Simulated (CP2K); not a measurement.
# CH4BF2GaO (SMILES FCO[BH][GaH][F]): GFN1-xTB, part 2 of 2

CP2K 2026.2. Earlier steps stand in the parts before.

## 3. The distorted shape, same level

Contents of run.inp:

```
&FORCE_EVAL
   METHOD Quickstep
   &DFT
      &QS
         METHOD XTB
         EPS_DEFAULT 1.0E-10
         &XTB
            GFN_TYPE TBLITE
            &TBLITE
               METHOD GFN1
            &END TBLITE
            CHECK_ATOMIC_CHARGES F
         &END XTB
      &END QS
      # no periodic images
      &POISSON
         PERIODIC NONE
         POISSON_SOLVER ANALYTIC
      &END POISSON
      # self-consistent field
      &SCF
         SCF_GUESS ATOMIC
         EPS_SCF 1.0E-07
         MAX_SCF 150
         ADDED_MOS 2
         &DIAGONALIZATION
            ALGORITHM STANDARD
         &END DIAGONALIZATION
         &MIXING
            METHOD DIRECT_P_MIXING
            ALPHA 0.4
         &END MIXING
         &SMEAR ON
            METHOD FERMI_DIRAC
            ELECTRONIC_TEMPERATURE [K] 300
         &END SMEAR
      &END SCF
      &PRINT
         &MOMENTS
            PERIODIC F
            REFERENCE COM
            MAX_MOMENT 1
         &END MOMENTS
         &MO ON
            ENERGIES T
            OCCUPATION_NUMBERS T
            NDIGITS 6
            &EACH
               QS_SCF 0
            &END EACH
            ADD_LAST NUMERIC
         &END MO
         &HIRSHFELD OFF
         &END HIRSHFELD
      &END PRINT
   &END DFT
   # structure
   &SUBSYS
      # vacuum box
      &CELL
         ABC 13.8 14.5 15.1
         PERIODIC NONE
      &END CELL
      &COORD
         F     -1.858871    -0.557594     1.465505
         C     -0.975261    -1.364174     2.187575
         O      0.047249    -1.814364     1.403235
         B      1.012740    -0.626690    -0.775090
         Ga     0.103580     1.233250    -1.221780
         F      0.440340     2.281450     0.191740
         H     -0.602631    -0.738194     3.009075
         H     -1.568111    -2.212654     2.554825
         H      1.914490    -1.200870    -1.256010
         H     -0.927280     2.030610    -2.113200
      &END COORD
      &TOPOLOGY
         &CENTER_COORDINATES
         &END CENTER_COORDINATES
      &END TOPOLOGY
   &END SUBSYS
&END FORCE_EVAL
&GLOBAL
   PROJECT run
   RUN_TYPE ENERGY
   PRINT_LEVEL MEDIUM
&END GLOBAL
```

Started as:

```
$ OMP_NUM_THREADS=1 cp2k.psmp -i run.inp > run.out 2>&1
```

The program printed:

```text
CP2K| version string:                                       CP2K version 2026.2
 CP2K| Input file name                                                   run.inp

 GLOBAL| Basis set file name                                           BASIS_SET
 GLOBAL| Potential file name                                           POTENTIAL
 GLOBAL| Coordinate file name                                      __STD_INPUT__
 GLOBAL| Method name                                                        CP2K
 GLOBAL| Project name                                                        run
 GLOBAL| Run type                                                         ENERGY
 GLOBAL| FFT library                                                       FFTW3
 GLOBAL| Diagonalization library                                       ScaLAPACK
 GLOBAL| Global print level                                               MEDIUM
 GLOBAL| Total number of message passing processes                             1
 GLOBAL| Number of threads for this process                                    1
 GLOBAL| CPU model name                                                  UNKNOWN

 CELL| Volume [angstrom^3]:                                          3021.510000
 CELL| Vector a [angstrom]:      13.800     0.000     0.000   |a| =    13.800000
 CELL| Vector b [angstrom]:       0.000    14.500     0.000   |b| =    14.500000
 CELL| Vector c [angstrom]:       0.000     0.000    15.100   |c| =    15.100000
 CELL| Angle (b,c), alpha [degree]:                                    90.000000
 CELL| Angle (a,c), beta  [degree]:                                    90.000000
 CELL| Angle (a,b), gamma [degree]:                                    90.000000
 CELL| Numerically orthorhombic:                                             YES
 CELL| Periodicity                                                          NONE

 GENERATE|  Preliminary Number of Bonds generated:                             0
 GENERATE|  Achieved consistency in connectivity generation.

                  #####   #####        #     #   #     #       #
                 #     # #     #      #    ##### #     #   # #####  ####
                 #     # #           #       #   ###   #       #   #    #
                 #     #  #####     #        #   #  #  #   #   #   ######
                 #   # #       #   #         #   #   # #   #   #   #
                 #    #  #     #  #          #   #  #  # # #   #    #   #
                  #### #  #####  #           #   ###   ##  #   #     ###

                                   GFN1-xTB
                                 Version 0.0

 xTB| Parameter file                                             xTB1_parameters
 xTB| Basis expansion STO-NG                                                   6
 xTB| Basis expansion STO-NG for Hydrogen                                      4
 xTB| Repulsive pair potential accuracy                               0.1000E-09
 xTB| Repulsive enhancement factor                                      0.000000
 xTB| Halogen interaction potential                                            T
 xTB| Halogen interaction potential cutoff radius                         20.000
 xTB| Nonbonded interactions                                                   F
 xTB| vdW potential type:                                              DFTD3(BJ)
 xTB| D3 Dispersion: Parameter                                         dftd3.dat
 xTB| Huckel constants ks kp kd                        1.850     2.250     2.000
 xTB| Huckel constants ksp k2sh                                  2.080     2.850
 xTB| Mataga-Nishimoto exponent                                            2.000
 xTB| Repulsion potential exponent                                         1.500
 xTB| Coordination number scaling kcn(s) kcn(p) kc     0.006    -0.003    -0.005
 xTB| Electronegativity scaling                                           -0.007
 xTB| Halogen potential scaling kxr kx2                          1.300     0.440
 xTB| SCC mixer:                                                       AUTO
 xTB| tblite accuracy:                                                 1.000E+00
 xTB| tblite SCC mixer damping:                                            0.400
 xTB| tblite SCC mixer iterations:                                           250
 xTB| tblite SCC mixer memory:                                               250
 xTB| tblite SCC mixer solver:                                         GVD
 xTB| tblite SCC mixer omega0:                                         1.000E-02
 xTB| tblite SCC mixer min weight:                                     1.000E+00
 xTB| tblite SCC mixer max weight:                                     1.000E+05
 xTB| tblite SCC mixer weight factor:                                  1.000E-02

 ATOMIC KIND INFORMATION

  1. Atomic kind: F                                     Number of atoms:       2

     Orbital Basis Set                                                 F _STO-6G

       Number of orbital shell sets:                                           2
       Number of orbital shells:                                               2
       Number of primitive Cartesian functions:                               12
       Number of Cartesian basis functions:                                    4
       Number of spherical basis functions:                                    4
       Norm type:                                                              3

     AE Potential information for                                       Fluorine
       Gaussian exponent of the core charge distribution:               3.858025
       Electronic configuration (s p d ...):                       2   5   0   0

[... 146 lines left out ...]
  Step     Update method      Time    Convergence         Total energy    Change
[... 31 lines left out ...]
    31 TBLite/Diag 0.40E+00    0.0     0.00007345       -21.8795766578 -4.97E-09
    32 TBLite/Diag 0.40E+00    0.0     0.00000327       -21.8795766578 -4.65E-12
    33 TBLite/Diag 0.40E+00    0.0     0.00000100       -21.8795766578 -5.29E-13
    34 TBLite/Diag 0.40E+00    0.0     0.00000008       -21.8795766578 -2.13E-14

  *** SCF run converged in    34 steps ***

  Core Hamiltonian energy:                                    -22.08772027595168
  Repulsive potential energy:                                   0.07603524822952
  Electrostatic energy:                                         0.13466313500284
  Self-consistent dispersion energy:                            0.00000000000000
  Non-self consistent dispersion energy:                       -0.00255475913482
  Correction for halogen bonding:                               0.00000000000000
  Electronic entropic energy:                                  -0.00000000597480
  Fermi energy:                                                -0.39087564058996

  Total energy:                                               -21.87957665782894
  Total energy (extrapolated to T->0):                        -21.87957665484154

 MULLIKEN POPULATION ANALYSIS

  # Atom   Element   Kind        Atomic population                    Net charge
       1     F          1                 7.307163                     -0.307163
       6     F          1                 7.373508                     -0.373508
       2     C          2                 3.571143                      0.428857
[... 6 lines of this table left out ...]
      10     H          6                 1.041836                     -0.041836
 # Total charge                          34.000000                      0.000000

 TB_DIPOLE| Dipole type                                             non-periodic
 TB_DIPOLE| Ref. Point [Bohr]      12.72388449      14.44387249      13.28110160
 TB_DIPOLE| Moment [a.u.]           0.62073728       0.03921145      -1.99077294
 TB_DIPOLE| Moment [Debye]          1.57775665       0.09966556      -5.06003961
 TB_DIPOLE| Derivative [a.u.]       0.00000000       0.00000000       0.00000000

 MO| EIGENVALUES AND OCCUPATION NUMBERS
 MO|
 MO|  Index      Eigenvalue [a.u.]        Eigenvalue [eV]             Occupation
 MO|      1              -0.814702             -22.169155               2.000000
 MO|      2              -0.781872             -21.275827               2.000000
 MO|      3              -0.713803             -19.423579               2.000000
[... 33 lines of this table left out ...]
 MO|     37               0.932533              25.375504               0.000000
 MO| Sum:                                                              34.000000
 MO| E(Fermi):           -0.390876 a.u.        -10.636267 eV

 ENERGY| Total FORCE_EVAL ( QS ) energy [hartree]            -21.879576657828942

 MEMORY| Estimated peak process memory [MiB]                                 143

 -------------------------------------------------------------------------------
 ----                             MULTIGRID INFO                            ----
 -------------------------------------------------------------------------------
 total grid count     :          5700              cutoff [a.u.]            1.00

 -------------------------------------------------------------------------------
 -                                                                             -
 -                                T I M I N G                                  -
 -                                                                             -
 -------------------------------------------------------------------------------
 SUBROUTINE                       CALLS  ASD         SELF TIME        TOTAL TIME
                                MAXIMUM       AVERAGE  MAXIMUM  AVERAGE  MAXIMUM
 CP2K                                 1  1.0    0.004    0.004    0.101    0.101
 qs_energies                          1  2.0    0.000    0.000    0.087    0.087
 scf_env_do_scf                       1  3.0    0.000    0.000    0.082    0.082
 scf_env_do_scf_inner_loop           34  4.0    0.005    0.005    0.081    0.081
 qs_scf_new_mos                      34  5.0    0.001    0.001    0.066    0.066
 calculate_dm_sparse                 35  6.0    0.000    0.000    0.033    0.033
 cp_dbcsr_plus_fm_fm_t               35  7.0    0.000    0.000    0.033    0.033
 dbcsr_multiply_generic              35  8.0    0.001    0.001    0.024    0.024
 eigensolver                         35  6.0    0.002    0.002    0.013    0.013
 copy_dbcsr_to_fm                    69  6.4    0.001    0.001    0.013    0.013
 dbcsr_complete_redistribute        139  8.2    0.007    0.007    0.012    0.012
 make_m2s                            70  9.0    0.001    0.001    0.012    0.012
 qs_diis_b_step                      33  6.0    0.001    0.001    0.011    0.011
 cp_fm_syevd                         35  7.0    0.010    0.010    0.010    0.010
 qs_init_subsys                       1  2.0    0.002    0.002    0.009    0.009
 -------------------------------------------------------------------------------

 -------------------------------------------------------------------------------
```

It took 0.51 s on 1 thread of Arm Neoverse N1, shared host; peak memory 0.14 GiB.

## 4. Summary of results

The summary covers parts 1 to 2.

Level: GFN1-xTB.

| quantity | value |
| --- | --- |
| first shape: total energy | -22.05559 Eh |
| first shape: dipole moment (from atomic charges alone) | 3.42 D |
| first shape: HOMO energy | -10.84 eV |
| first shape: LUMO energy | -7.02 eV |
| first shape: HOMO–LUMO gap | 3.82 eV |
| distorted shape: total energy | -21.87958 Eh |
| distorted shape: dipole moment (from atomic charges alone) | 5.30 D |
| distorted shape: HOMO energy | -11.06 eV |
| distorted shape: LUMO energy | -10.22 eV |
| distorted shape: HOMO–LUMO gap | 0.84 eV |
| energy change with the O3–B4 bond stretched from 1.331 to 2.662 Å | 4.789 eV |

What this shows: With the O3–B4 bond stretched from 1.331 to 2.662 Å the energy rises by 4.79 eV (462 kJ/mol). The first shape isn't relaxed at this level, so the change isn't measured from a minimum. The dipole (first shape) comes from point charges on the atoms alone, without atomic dipoles, so it is partial. The dipole (distorted shape) comes from point charges on the atoms alone, without atomic dipoles, so it is partial.
